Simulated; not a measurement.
# Al2C3: a trial structure relaxed

Where does this trial cell of Al2C3 go when cell and atoms are let free?

Method: DFT PBE, scalar-relativistic, plane waves, PAW.

## Step 1: The starting structure

It takes space group P6/mmm (No. 191, hexagonal). The conventional cell has a = 4.338 Å, b = 4.338 Å, c = 4.777 Å, α = 90.00°, β = 90.00°, γ = 120.00°. Al (site symmetry 6mm) has 2 Al at 2.26 to 2.51 Å and 6 C at 2.45 Å as nearest neighbours. C (site symmetry mmm) has 4 C at 2.17 Å and 4 Al at 2.45 Å as nearest neighbours.

Structure file:

```
Al C
1.0
     4.33834    0.00000    0.00000
    -2.16917    3.75711    0.00000
     0.00000    0.00000    4.77741
Al C
2 3
Cartesian
  0.0000 0.0000 3.6451
  0.0000 0.0000 1.1323
  2.1692 0.0000 0.0000
  -1.0846 1.8786 0.0000
  1.0846 1.8786 0.0000
```

Recipe of the guess: random cell by space group and Wyckoff sites (P6/mmm, No. 191). The dimensions are guesses.

## Step 2: A first look at the guess

Input file input.yaml:

```yaml
crystal:
  lattice:
    - [4.33833966, 0.0, 0.0]
    - [-2.16916983, 3.75711235, 0.0]
    - [0.0, 0.0, 4.77741341]
  atoms:
    - { symbol: Al, position: [0.0, 0.0, 0.76298866] }
    - { symbol: Al, position: [0.0, 0.0, 0.23701134] }
    - { symbol: C, position: [0.5, 0.0, 0.0] }
    - { symbol: C, position: [0.0, 0.5, 0.0] }
    - { symbol: C, position: [0.5, 0.5, 0.0] }
basis:
  ecutwfc: 420
kpoints:
  mp_grid: { grid: [6, 6, 4] }
hamiltonian:
  xc: pbe
scf:
  occupations: { method: gaussian, width: 0.1 }
  lower_state_search: "off"
output:
  forces: true
  stress: true
  eigenvalues: true
```

Started as:

```sh
> dft run input.yaml --threads 1 --pin off --max-ram 2560MiB --backend cpu --events-out ev --progress --plain --runs-dir out
```

What it wrote, cut to the lines that bear on the results:

```text
[...]
SCF converged after 7 iterations
Free energy (F): -1815.407695 eV
[...]
E sigma→0 (E₀):  -1815.392986 eV
Entropy (-TS):   -0.029416 eV (-5.883 meV/atom)
Fermi energy:    4.691013 eV
[...]
--- Forces (eV/Å), atoms counted from 1 ---
  atom   1  Al     0.00000000     0.00000000    -1.82951835
  atom   2  Al     0.00000000     0.00000000     1.82951835
  atom   3  C      0.00000000     0.00000000     0.00000000
  atom   4  C     -0.00000000     0.00000000     0.00000000
  atom   5  C      0.00000000    -0.00000000     0.00000000
[...]
--- Stress (GPa, compression-positive) ---
      -21.323201       0.000000       0.000000
        0.000000     -21.323201       0.000000
        0.000000       0.000000      11.889861
  P = ⅓ Tr σ = -10.2522 GPa (-102.522 kbar)
--- Band table (eV; the first three rows and the last of 21) ---
  k-point 0: bands = ["-9.5295", "-2.0773", "-2.0773", "-0.8887", "-0.5110", "-0.5110", "-0.0817", "0.5450", "3.8001", "5.6136", "5.6136", "9.3904", "9.8321", "9.8321"]
[...]
```

It took 2.1 s on 1 thread of Intel Xeon at 2.70GHz, shared host; peak memory 0.33 GiB.

The probe gives pressure -10.3 GPa, largest force 1.83 eV/Å, gap on this mesh none (metal). A cheap, loose relaxation comes first.

## Step 3: Spin check on a coarse mesh

input.yaml: that of step 2 with these lines changed.

```diff
@@ -8,5 +8,5 @@
     - { symbol: Al, position: [0.0, 0.0, 0.23701134] }
-    - { symbol: C, position: [0.5, 0.0, 0.0] }
-    - { symbol: C, position: [0.0, 0.5, 0.0] }
-    - { symbol: C, position: [0.5, 0.5, 0.0] }
+    - { symbol: C, position: [0.5, 0.0, 0.0], spin: 1.0 }
+    - { symbol: C, position: [0.0, 0.5, 0.0], spin: 1.0 }
+    - { symbol: C, position: [0.5, 0.5, 0.0], spin: 1.0 }
 basis:
@@ -24 +24,4 @@
   eigenvalues: true
+  populations: true
+magnetization:
+  spin_polarized: true
```

Started as:

```sh
> dft run input.yaml --threads 1 --pin off --max-ram 2560MiB --backend cpu --events-out ev --progress --plain --runs-dir out
```

What it wrote, cut to the lines that bear on the results:

```text
[...]
SCF converged after 20 iterations
Magnetization: 0.3848 μB (9.1924 up, 8.8076 down)
Absolute magnetization: 0.3851 μB (∫|ρ↑−ρ↓|, with the PAW one-centre terms)
Spin contamination: 0.0021 ħ² per cell (⟨S²⟩ above its minimum at these occupations)
[...]
  k-point 0 ↑: bands = ["-9.6050", "-2.1677", "-2.1677", "-0.9593", "-0.6009", "-0.6009", "-0.1218", "0.5301", "3.7502", "5.5557", "5.5557", "9.2558", "9.8145", "9.8145", "10.4931", "10.8293"]
[...]
--- Löwdin populations: 5 sites ---
  site symbol       q [e]    m [muB]
     0     Al      2.4137     0.0133
     1     Al      2.4137     0.0133
     2      C      4.3273     0.1163
     3      C      4.3273     0.1163
     4      C      4.3273     0.1163
  spilling = 0.010589 (of n_electrons = 18.000000)
```

It took 10 s on 1 thread of Intel Xeon at 2.70GHz, shared host; peak memory 0.35 GiB.

Per atom:

```csv
atom,moment in the atom's sphere (μB),Löwdin electrons
Al1,0.01,2.41
Al2,0.01,2.41
C3,0.09,4.33
C4,0.09,4.33
C5,0.09,4.33
```

The Löwdin counts miss 0.19 of the 18 electrons, which the atomic orbitals do not span, so they are no charges.

The same cell is solved with trial moments on C. The largest site moment that stays is 0.09 μB and the cell's total 0.38 μB. The workflow keeps spin only above 0.25 μB on a site, so the next run goes without spin, although a moment survived, so a magnetic state may lie a little lower.

## Step 4: Coarse relaxation

Input file input.yaml:

```yaml
crystal:
  lattice:
    - [4.33833966, 0.0, 0.0]
    - [-2.16916983, 3.75711235, 0.0]
    - [0.0, 0.0, 4.77741341]
  atoms:
    - { symbol: Al, position: [0.0, 0.0, 0.76298866] }
    - { symbol: Al, position: [0.0, 0.0, 0.23701134] }
    - { symbol: C, position: [0.5, 0.0, 0.0] }
    - { symbol: C, position: [0.0, 0.5, 0.0] }
    - { symbol: C, position: [0.5, 0.5, 0.0] }
basis:
  ecutwfc: 420
kpoints:
  mp_grid: { grid: [6, 6, 4] }
hamiltonian:
  xc: pbe
scf:
  occupations: { method: gaussian, width: 0.1 }
  lower_state_search: "off"
output:
  forces: true
  stress: true
  eigenvalues: true
relax:
  adjacent_minimum: "off"
  f_tol: 0.04
  max_steps: 70
  cell: { stress_tol: 0.4 }
```

Started as:

```sh
> dft run input.yaml --threads 1 --pin off --max-ram 2560MiB --backend cpu --events-out ev --progress --plain --runs-dir out
```

What it wrote:

```text
Warning: RAYON_NUM_THREADS=1 ignored (pool sized by the plan → 1); use --threads N
Engine: dft, x86_64-unknown-linux-gnu
Pseudopotentials: kind: paw
Pseudopotential: Al, paw, valence charge 3, recommended cutoff 420 eV (normal), Al.paw
Pseudopotential: C, paw, valence charge 4, recommended cutoff 420 eV (normal), C.paw
Functional definition: PBE
  parameter kappa = 0.804
  parameter beta = 0.06672455060314922
  exchange = pbe_x(kappa = kappa, mu = beta*pi^2/3)
  correlation = pbe_c(beta = beta)
Crystal: 5 atoms, lattice volume = 77.870 Å³
Basis set: ecut = 420 eV, 1509 PW (Γ), exchange–correlation on 60×60×64 points (8 copies of the dense FFT grid, shifted against one another)
Bands: 14, of which v1, the nominal top of the filled ones, is band 9 counted from 1 (8 counted from 0)
Symmetry: 24 space group operations
Space group: P6/mmm (ITA 191), of the structure as read, at distance tolerance 4.3e-5 Å
k-points: 21 of 144
Non-local potential: Al, projectors of the file, l = 0: 2, l = 1: 2, l = 2: 1
Non-local potential: C, projectors of the file, l = 0: 2, l = 1: 2, l = 2: 1
PAW form: soft (Blöchl's): semilocal exchange-correlation on the pseudo side does not see the compensation charge
PAW one-centre angular grid: Al, 110 points (default); XC on 64 Gauss nodes
PAW one-centre angular grid: C, 110 points (default); XC on 64 Gauss nodes
Initial density: superposition of atomic densities (neutral atoms: chi_scale 0, normalization atom), corrected by the library's trained network
Initial wavefunctions: pseudopotential atomic-orbital guess
Functional: x = pbe(κ = 0.804, μ = 0.2195149727645171), c = pbe(β = 0.06672455060314922)
SCF iter   1: F=—  HF=-1815.408880 eV  |F-HF|=—  |Δ(HF+E_count)|=         —  Δρ=4.76e-3  dr2=1.65e-2  ethr=1.77e-3  ⟨swp⟩=5.9  Hψ=1757  notcnv=0
preconditioner: auto → LDOS  [metal: Δε(μ)=0.014 eV  Ē_g=7.840 eV  σ=0.100 eV  W_gap=0.08  n_scr=20 (ndim 8)  ℏωp=17.9 eV  f_vac=0.012  D(μ)=5.52/eV (n_scr^D=58)  β→1.0]
SCF iter   2: F=—  HF=-1815.407058 eV  |F-HF|=—  |Δ(HF+E_count)|=   1.82e-3  Δρ=1.48e-3  dr2=9.78e-4  ethr=9.18e-5  ⟨swp⟩=2.5  Hψ=661  notcnv=0  defer=1
preconditioner: auto → Kerker (q_TF=auto, 2.137 Å⁻¹)  [metal: Δε(μ)=0.004 eV  Ē_g=7.833 eV  σ=0.100 eV  W_gap=0.02  n_scr=20 (ndim 8)  ℏωp=17.9 eV  f_vac=0.008  D(μ)=5.93/eV (n_scr^D=70)  β→0.5]
SCF iter   3: F=—  HF=-1815.407405 eV  |F-HF|=—  |Δ(HF+E_count)|=   3.47e-4  Δρ=4.72e-4  dr2=1.80e-4  ethr=5.43e-6  ⟨swp⟩=2.7  Hψ=485  notcnv=0  defer=1
SCF iter   4: F=—  HF=-1815.407508 eV  |F-HF|=—  |Δ(HF+E_count)|=   1.03e-4  Δρ=1.57e-4  dr2=2.74e-5  ethr=9.99e-7  ⟨swp⟩=2.4  Hψ=427  notcnv=0  defer=1
SCF iter   5: F=—  HF=-1815.407691 eV  |F-HF|=—  |Δ(HF+E_count)|=   1.83e-4  Δρ=4.15e-5  dr2=2.61e-6  ethr=1.52e-7  ⟨swp⟩=2.3  Hψ=421  notcnv=0  defer=1
SCF iter   6: F=—  HF=-1815.407694 eV  |F-HF|=—  |Δ(HF+E_count)|=   2.48e-6  Δρ=1.11e-5  dr2=2.01e-7  ethr=1.45e-8  ⟨swp⟩=2.3  Hψ=432  notcnv=0  defer=1
SCF iter   7: F=-1815.407695 eV  HF=-1815.407695 eV  |F-HF|=2.63e-8  |Δ(HF+E_count)|=   6.23e-7  Δρ=3.09e-6  dr2=1.28e-8  ethr=5.56e-10  ⟨swp⟩=6.8  Hψ=1314  notcnv=0
SCF 1 converged in 7 iterations: F = -1815.407695 eV  dr2 = 1.28e-8
relax step   1: F+E_penalty+E_count = -1815.40769462 eV  Δ(F+E_penalty+E_count) = +0.000e0 eV  max|allowed force component| = 1.830e0 eV/Å  Δτ_max = 0.0000 Å  P = -10.252 GPa  Ω = 77.870 Å³  (7 SCF iters, dr2 threshold 1.00e-7 eV, accepted)
Crystal: 5 atoms, lattice volume = 72.077 Å³
Basis set: ecut = 420 eV, 1397 PW (Γ), exchange–correlation on 60×60×64 points (8 copies of the dense FFT grid, shifted against one another)
Initial density: handed on by an earlier stage of this run
Initial wavefunctions: those handed on with the density
iter 1 solved again at ethr=1.47e-3 eV; its pass at ethr=3.10e-3 eV (dr2=2.65e-1 eV) is discarded
SCF iter   1: F=—  HF=-1816.749327 eV  |F-HF|=—  |Δ(HF+E_count)|=         —  Δρ=1.89e-2  dr2=2.64e-1  ethr=1.47e-3  ⟨swp⟩=1.0  Hψ=2391  notcnv=0
preconditioner: auto → none  [metal: Δε(μ)=0.075 eV  Ē_g=8.430 eV  σ=0.100 eV  W_gap=0.40  n_scr=8 (ndim 8)  ℏωp=18.6 eV  f_vac=0.000  D(μ)=3.23/eV (n_scr^D=22)]
SCF iter   2: F=—  HF=-1816.669880 eV  |F-HF|=—  |Δ(HF+E_count)|=   7.94e-2  Δρ=3.80e-3  dr2=8.66e-3  ethr=1.47e-3  ⟨swp⟩=2.7  Hψ=552  notcnv=0
SCF iter   3: F=—  HF=-1816.669428 eV  |F-HF|=—  |Δ(HF+E_count)|=   4.52e-4  Δρ=2.17e-3  dr2=1.56e-3  ethr=4.81e-5  ⟨swp⟩=1.5  Hψ=456  notcnv=0
SCF iter   4: F=—  HF=-1816.669713 eV  |F-HF|=—  |Δ(HF+E_count)|=   2.84e-4  Δρ=1.98e-4  dr2=3.54e-5  ethr=8.66e-6  ⟨swp⟩=2.0  Hψ=408  notcnv=0
SCF iter   5: F=—  HF=-1816.669850 eV  |F-HF|=—  |Δ(HF+E_count)|=   1.38e-4  Δρ=3.81e-5  dr2=7.71e-7  ethr=1.97e-7  ⟨swp⟩=2.5  Hψ=455  notcnv=0
SCF iter   6: F=-1816.669851 eV  HF=-1816.669851 eV  |F-HF|=3.68e-9  |Δ(HF+E_count)|=   4.83e-7  Δρ=5.20e-6  dr2=2.92e-8  ethr=2.78e-9  ⟨swp⟩=6.4  Hψ=1472  notcnv=0
SCF 2 converged in 6 iterations: F = -1816.669851 eV  dr2 = 2.92e-8
relax step   2: F+E_penalty+E_count = -1816.66985089 eV  Δ(F+E_penalty+E_count) = -1.262e0 eV  max|allowed force component| = 1.253e0 eV/Å  Δτ_max = 0.0375 Å  P = -11.401 GPa  Ω = 72.077 Å³  energy of the carried Pulay correction = +7.740e-3 eV  (6 SCF iters, dr2 threshold 5.00e-7 eV, accepted)
Crystal: 5 atoms, lattice volume = 66.938 Å³
Basis set: ecut = 420 eV, 1325 PW (Γ), exchange–correlation on 60×60×64 points (8 copies of the dense FFT grid, shifted against one another)
iter 1 solved again at ethr=9.12e-4 eV; its pass at ethr=3.10e-3 eV (dr2=1.64e-1 eV) is discarded
SCF iter   1: F=—  HF=-1817.860305 eV  |F-HF|=—  |Δ(HF+E_count)|=         —  Δρ=1.21e-2  dr2=1.67e-1  ethr=9.12e-4  ⟨swp⟩=1.0  Hψ=2349  notcnv=0
preconditioner: auto → none  [metal: Δε(μ)=0.072 eV  Ē_g=9.114 eV  σ=0.100 eV  W_gap=0.37  n_scr=8 (ndim 8)  ℏωp=19.3 eV  f_vac=0.000  D(μ)=1.93/eV (n_scr^D=20)]
SCF iter   2: F=—  HF=-1817.819526 eV  |F-HF|=—  |Δ(HF+E_count)|=   4.08e-2  Δρ=3.50e-3  dr2=9.20e-3  ethr=9.12e-4  ⟨swp⟩=3.0  Hψ=557  notcnv=0
SCF iter   3: F=—  HF=-1817.818469 eV  |F-HF|=—  |Δ(HF+E_count)|=   1.06e-3  Δρ=1.08e-3  dr2=3.57e-4  ethr=5.11e-5  ⟨swp⟩=2.4  Hψ=512  notcnv=0
SCF iter   4: F=—  HF=-1817.818554 eV  |F-HF|=—  |Δ(HF+E_count)|=   8.57e-5  Δρ=9.35e-5  dr2=4.52e-6  ethr=1.98e-6  ⟨swp⟩=2.5  Hψ=489  notcnv=0
iter 5 did not close the SCF: its close was put off for the readings that it lacked (scf_convergence_deferred on its scf_iter line)
SCF iter   5: F=-1817.818556 eV  HF=-1817.818556 eV  |F-HF|=3.25e-8  |Δ(HF+E_count)|=   2.04e-6  Δρ=1.72e-5  dr2=1.81e-7  ethr=2.51e-8  ⟨swp⟩=2.3  Hψ=410  notcnv=0
SCF iter   6: F=-1817.818556 eV  HF=-1817.818556 eV  |F-HF|=6.11e-9  |Δ(HF+E_count)|=   8.77e-8  Δρ=3.63e-6  dr2=1.58e-8  ethr=1.00e-9  ⟨swp⟩=3.7  Hψ=1269  notcnv=0
the search or the solves at the SCF's close seem to have found levels that the self-consistency loop had missed (the run counts 1). By its estimate they hold under 1e-12 electrons; where the run keeps them, the occupations were computed again with them
SCF 3 converged in 6 iterations: F = -1817.818556 eV  dr2 = 1.58e-8
relax step   3: F+E_penalty+E_count = -1817.81855642 eV  Δ(F+E_penalty+E_count) = -1.149e0 eV  max|allowed force component| = 6.041e-2 eV/Å  Δτ_max = 0.0388 Å  P = -8.892 GPa  Ω = 66.938 Å³  energy of the carried Pulay correction = +1.513e-2 eV  (6 SCF iters, dr2 threshold 5.00e-7 eV, accepted)
[... from here on, the SCF cycles and remarks between the steps are left out ...]
relax step   4: F+E_penalty+E_count = -1818.36190242 eV  Δ(F+E_penalty+E_count) = -5.433e-1 eV  max|allowed force component| = 8.031e-2 eV/Å  Δτ_max = 0.0027 Å  P = -2.684 GPa  Ω = 61.033 Å³  energy of the carried Pulay correction = +2.429e-2 eV  (6 SCF iters, dr2 threshold 5.00e-7 eV, accepted)
relax step   5: F+E_penalty+E_count = -1818.39892947 eV  Δ(F+E_penalty+E_count) = -3.703e-2 eV  max|allowed force component| = 2.085e-1 eV/Å  Δτ_max = 0.0048 Å  P = +2.493 GPa  Ω = 58.284 Å³  energy of the carried Pulay correction = +2.883e-2 eV  (7 SCF iters, dr2 threshold 5.00e-7 eV, accepted)
relax step   6: F+E_penalty+E_count = -1818.40273987 eV  Δ(F+E_penalty+E_count) = -3.810e-3 eV  max|allowed force component| = 1.039e-1 eV/Å  Δτ_max = 0.0122 Å  P = -0.549 GPa  Ω = 59.455 Å³  energy of the carried Pulay correction = +2.687e-2 eV  (7 SCF iters, dr2 threshold 5.00e-7 eV, accepted)
relax step   7: F+E_penalty+E_count = -1818.40758276 eV  Δ(F+E_penalty+E_count) = -4.843e-3 eV  max|allowed force component| = 7.281e-2 eV/Å  Δτ_max = 0.0060 Å  P = +0.517 GPa  Ω = 59.171 Å³  energy of the carried Pulay correction = +2.735e-2 eV  (7 SCF iters, dr2 threshold 5.00e-7 eV, accepted)
relax step   8: F+E_penalty+E_count = -1818.40494612 eV  Δ(F+E_penalty+E_count) = +2.637e-3 eV  max|allowed force component| = 3.157e-1 eV/Å  Δτ_max = 0.0178 Å  P = +1.120 GPa  Ω = 59.263 Å³  energy of the carried Pulay correction = +2.719e-2 eV  (6 SCF iters, dr2 threshold 5.00e-7 eV, rejected (line search))
relax step   9: F+E_penalty+E_count = -1818.41047405 eV  Δ(F+E_penalty+E_count) = -2.891e-3 eV  max|allowed force component| = 6.435e-2 eV/Å  Δτ_max = 0.0055 Å  P = +0.314 GPa  Ω = 59.470 Å³  energy of the carried Pulay correction = +2.685e-2 eV  (7 SCF iters, accepted)
relax step  10: F+E_penalty+E_count = -1818.41049898 eV  Δ(F+E_penalty+E_count) = -2.493e-5 eV  max|allowed force component| = 3.280e-2 eV/Å  Δτ_max = 0.0056 Å  P = -0.114 GPa  Ω = 59.821 Å³  energy of the carried Pulay correction = +2.627e-2 eV  (6 SCF iters, dr2 threshold 5.00e-7 eV, accepted)
Basis set: ecut = 420 eV, 1157 PW (Γ), exchange–correlation on 50×50×72 points (8 copies of the dense FFT grid, shifted against one another)
Initial wavefunctions: pseudopotential atomic-orbital guess (no wavefunctions were taken with the density)
iter 1 solved again at ethr=1.26e-7 eV; its pass at ethr=3.10e-3 eV (dr2=2.26e-5 eV) is discarded
SCF iter   1: F=—  HF=-1818.412217 eV  |F-HF|=—  |Δ(HF+E_count)|=         —  Δρ=4.04e-4  dr2=8.93e-6  ethr=1.26e-7  ⟨swp⟩=3.2  Hψ=2595  notcnv=0
preconditioner: auto → none  [metal: Δε(μ)=0.070 eV  Ē_g=9.972 eV  σ=0.100 eV  W_gap=0.35  n_scr=8 (ndim 8)  ℏωp=20.4 eV  f_vac=0.000  D(μ)=2.15/eV (n_scr^D=22)]
SCF iter   2: F=—  HF=-1818.412294 eV  |F-HF|=—  |Δ(HF+E_count)|=   7.69e-5  Δρ=2.07e-4  dr2=2.27e-6  ethr=4.96e-8  ⟨swp⟩=2.2  Hψ=442  notcnv=0
SCF iter   3: F=—  HF=-1818.412320 eV  |F-HF|=—  |Δ(HF+E_count)|=   2.67e-5  Δρ=6.24e-6  dr2=2.59e-8  ethr=1.26e-8  ⟨swp⟩=2.0  Hψ=482  notcnv=0
iter 4 did not close the SCF: its close was put off for the readings that it lacked (scf_convergence_deferred on its scf_iter line)
SCF iter   4: F=-1818.412320 eV  HF=-1818.412320 eV  |F-HF|=8.56e-10  |Δ(HF+E_count)|=   1.31e-8  Δρ=2.12e-6  dr2=9.54e-10  ethr=1.44e-10  ⟨swp⟩=2.3  Hψ=447  notcnv=0
iter 5 did not close the SCF: its close was put off for the readings that it lacked (scf_convergence_deferred on its scf_iter line)
SCF iter   5: F=-1818.412320 eV  HF=-1818.412320 eV  |F-HF|=1.91e-10  |Δ(HF+E_count)|=   1.26e-9  Δρ=4.33e-7  dr2=2.56e-10  ethr=5.30e-12  ⟨swp⟩=2.1  Hψ=447  notcnv=0
SCF iter   6: F=-1818.412320 eV  HF=-1818.412320 eV  |F-HF|=1.11e-11  |Δ(HF+E_count)|=  5.14e-11  Δρ=1.23e-7  dr2=1.73e-11  ethr=1.42e-12  ⟨swp⟩=2.1  Hψ=863  notcnv=0
SCF 11 converged in 6 iterations: F = -1818.412320 eV  dr2 = 1.73e-11
relax step  11: F+E_penalty+E_count = -1818.41232032 eV  Δ(F+E_penalty+E_count) = -1.821e-3 eV  max|allowed force component| = 3.366e-2 eV/Å  Δτ_max = 0.0000 Å  P = -0.129 GPa  Ω = 59.821 Å³  stress off target by 2.80e-1 GPa  SCF on the basis re-selected at this cell (its energy is not comparable with the rows above)  (6 SCF iters)
basis re-selected at this cell: Δ(F+E_penalty+E_count) = -1.821e-3 eV, ΔP = -0.015 GPa vs the last step (what re-selecting the basis moved, of the pressure what is left beyond the Pulay correction that the steps carried, after the strain that the cell walked since its last selection, with what the two solves' SCF thresholds leave and, on support functions, any second-order correction that the steps lacked; it is no measure of the basis error at this ecutwfc). The dense FFT grid was sized anew with the basis: this SCF ran on 25×25×36 points, the steps before it on 30×30×32, so part of this shift can come from that change (see relax.cell in the input reference). This SCF's stress stands 2.80e-1 GPa from its target on what of the cell is left free (relax.cell.stress_tol is 4.00e-1 GPa) and its largest allowed force component is 3.37e-2 eV/Å (relax.f_tol is 4.00e-2 eV/Å): within both
SCF converged after 6 iterations
Free energy (F): -1818.412320 eV
Harris-Foulkes:  -1818.412320 eV  (|F-HF|=1.11e-11)
Internal energy: -1818.401546 eV  (E = F + TS)
E sigma→0 (E₀):  -1818.406933 eV
Entropy (-TS):   -0.010774 eV (-2.155 meV/atom)
Fermi energy:    7.804887 eV
--- Per-component energies (eV) ---
  E_band       = 17.005586
  E_kinetic    = 304.761132
  E_local      = -620.462258  (includes V_loc(G=0)·N_el)
  E_nonlocal   = 101.442622
  E_hartree    = 244.692045
  E_xc         = -222.138502
  E_vxc        = -234.754837  (∫ρ·V_xc dr)
  E_paw        = -1229.197950  (= ΣΔE_a)
  E_vpaw       = -23.365090  (= ΣTr[D̂ρ^β])
  E_aug_tail   = 0.000010  (compensation charges beyond the density's cutoff)
  E_ewald      = -397.498644
  E_smearing   = -0.010774  (= −TS)
  E_closure    = -0.000000  (closes the sum)
  Σ components = -1818.412320   (vs F -1818.412320, Δ=0.00e0)
--- Forces (eV/Å), atoms counted from 1 ---
  atom   1  Al     0.00000000     0.00000000    -0.03365528
  atom   2  Al    -0.00000000    -0.00000000     0.03365528
  atom   3  C      0.00000000     0.00000000     0.00000000
  atom   4  C     -0.00000000     0.00000000     0.00000000
  atom   5  C     -0.00000000     0.00000000     0.00000000
  max |Σ_I F_I| component: 9.47e-30 eV/Å
--- Stress (GPa, compression-positive) ---
       -0.279505       0.000000      -0.000000
        0.000000      -0.279505      -0.000000
       -0.000000      -0.000000       0.172974
  P = ⅓ Tr σ = -0.1287 GPa (-1.287 kbar)
--- Band table (eV; the first three rows and the last of 21) ---
  k-point 0: bands = ["-10.1757", "-1.0880", "-0.4964", "1.2359", "1.2359", "2.1240", "2.5489", "2.5489", "8.9902", "9.0249", "9.0249", "12.6602", "14.2002", "14.2002"]
  k-point 1: bands = ["-10.1595", "-1.0868", "-1.0598", "1.2416", "1.2416", "2.5579", "2.5579", "3.3318", "8.8179", "8.9568", "8.9568", "10.5962", "12.9738", "12.9738"]
  k-point 2: bands = ["-10.1431", "-1.4426", "-1.0857", "1.2473", "1.2473", "2.5670", "2.5670", "4.8062", "7.8114", "8.8901", "8.8901", "9.7128", "12.5077", "12.5077"]
  k-point 20: bands = ["-6.7459", "-6.7459", "-4.4640", "2.8684", "2.8684", "3.2054", "4.7203", "4.7203", "8.6115", "8.7214", "10.7071", "10.7071", "12.2423", "12.8497"]
--- Relaxed structure (10 steps of the walk, 9 accepted, 1 SCFs on fresh bases) ---
  F+E_penalty+E_count = -1818.41232032 eV   max|allowed force component| = 3.366e-2 eV/Å   (the final SCF, on the basis selected at the relaxed cell)
  cell:  # Å, volume = 59.8212 Å³
    - [3.6397249670766874, 1.0435323376966848e-33, 0.0]
    - [-1.8198624835383437, 3.1520942842768913, 0.0]
    - [0.0, 0.0, 5.214192548199979]
  atoms:
    - { symbol: Al, position: [3.3575499312885095e-35, -1.3242401492615444e-35, 0.7464756662168053] }
    - { symbol: Al, position: [8.421716798325352e-35, 8.607560970200037e-35, 0.25352433378319467] }
    - { symbol: C, position: [0.49999999999999994, -6.904203681432162e-35, 0.0] }
    - { symbol: C, position: [2.7755575615628914e-17, 0.5, 0.0] }
    - { symbol: C, position: [0.5, 0.5, 0.0] }
```

Wall time 29 s (1 thread of Intel Xeon at 2.70GHz, shared host); peak memory 0.36 GiB.

Relaxation path:

| step | E - E(step 1) (eV/cell) | largest force component (eV/Å) | pressure (GPa) | volume (Å³) |
| --- | --- | --- | --- | --- |
| 1 | 0.0000 | 1.8295 | -10.25 | 77.87 |
| 2 | -1.2622 | 1.2530 | -11.40 | 72.08 |
| 3 | -2.4109 | 0.0604 | -8.89 | 66.94 |
| 4 | -2.9542 | 0.0803 | -2.68 | 61.03 |
| 5 | -2.9912 | 0.2085 | 2.49 | 58.28 |
| 6 | -2.9950 | 0.1039 | -0.55 | 59.46 |
| 7 | -2.9999 | 0.0728 | 0.52 | 59.17 |
| 8 | -2.9973 | 0.3157 | 1.12 | 59.26 |
| 9 | -3.0028 | 0.0643 | 0.31 | 59.47 |
| 10 | -3.0028 | 0.0328 | -0.11 | 59.82 |
| 11 | -3.0046 | 0.0337 | -0.13 | 59.82 |

Step 1 is the start. Step 11 repeats the geometry before it on a plane-wave basis chosen anew for that cell, so its energy need not be comparable with the rows above. Step 8 was tried and not accepted.

|  | before | after | change |
| --- | --- | --- | --- |
| a (Å) | 4.338 | 3.640 | -16.1 % |
| b (Å) | 4.338 | 3.640 | -16.1 % |
| c (Å) | 4.777 | 5.214 | +9.1 % |
| volume (Å³/atom) | 15.57 | 11.96 | -23.2 % |
| shortest distance (Å) | 2.169 | 1.820 | -16.1 % |
| space group (0.01 Å) | P6/mmm | P6/mmm | same |

The run keeps the 24 symmetry operations of the start, so it could not have lowered the symmetry.

(Part 1 of 2 ends here.)
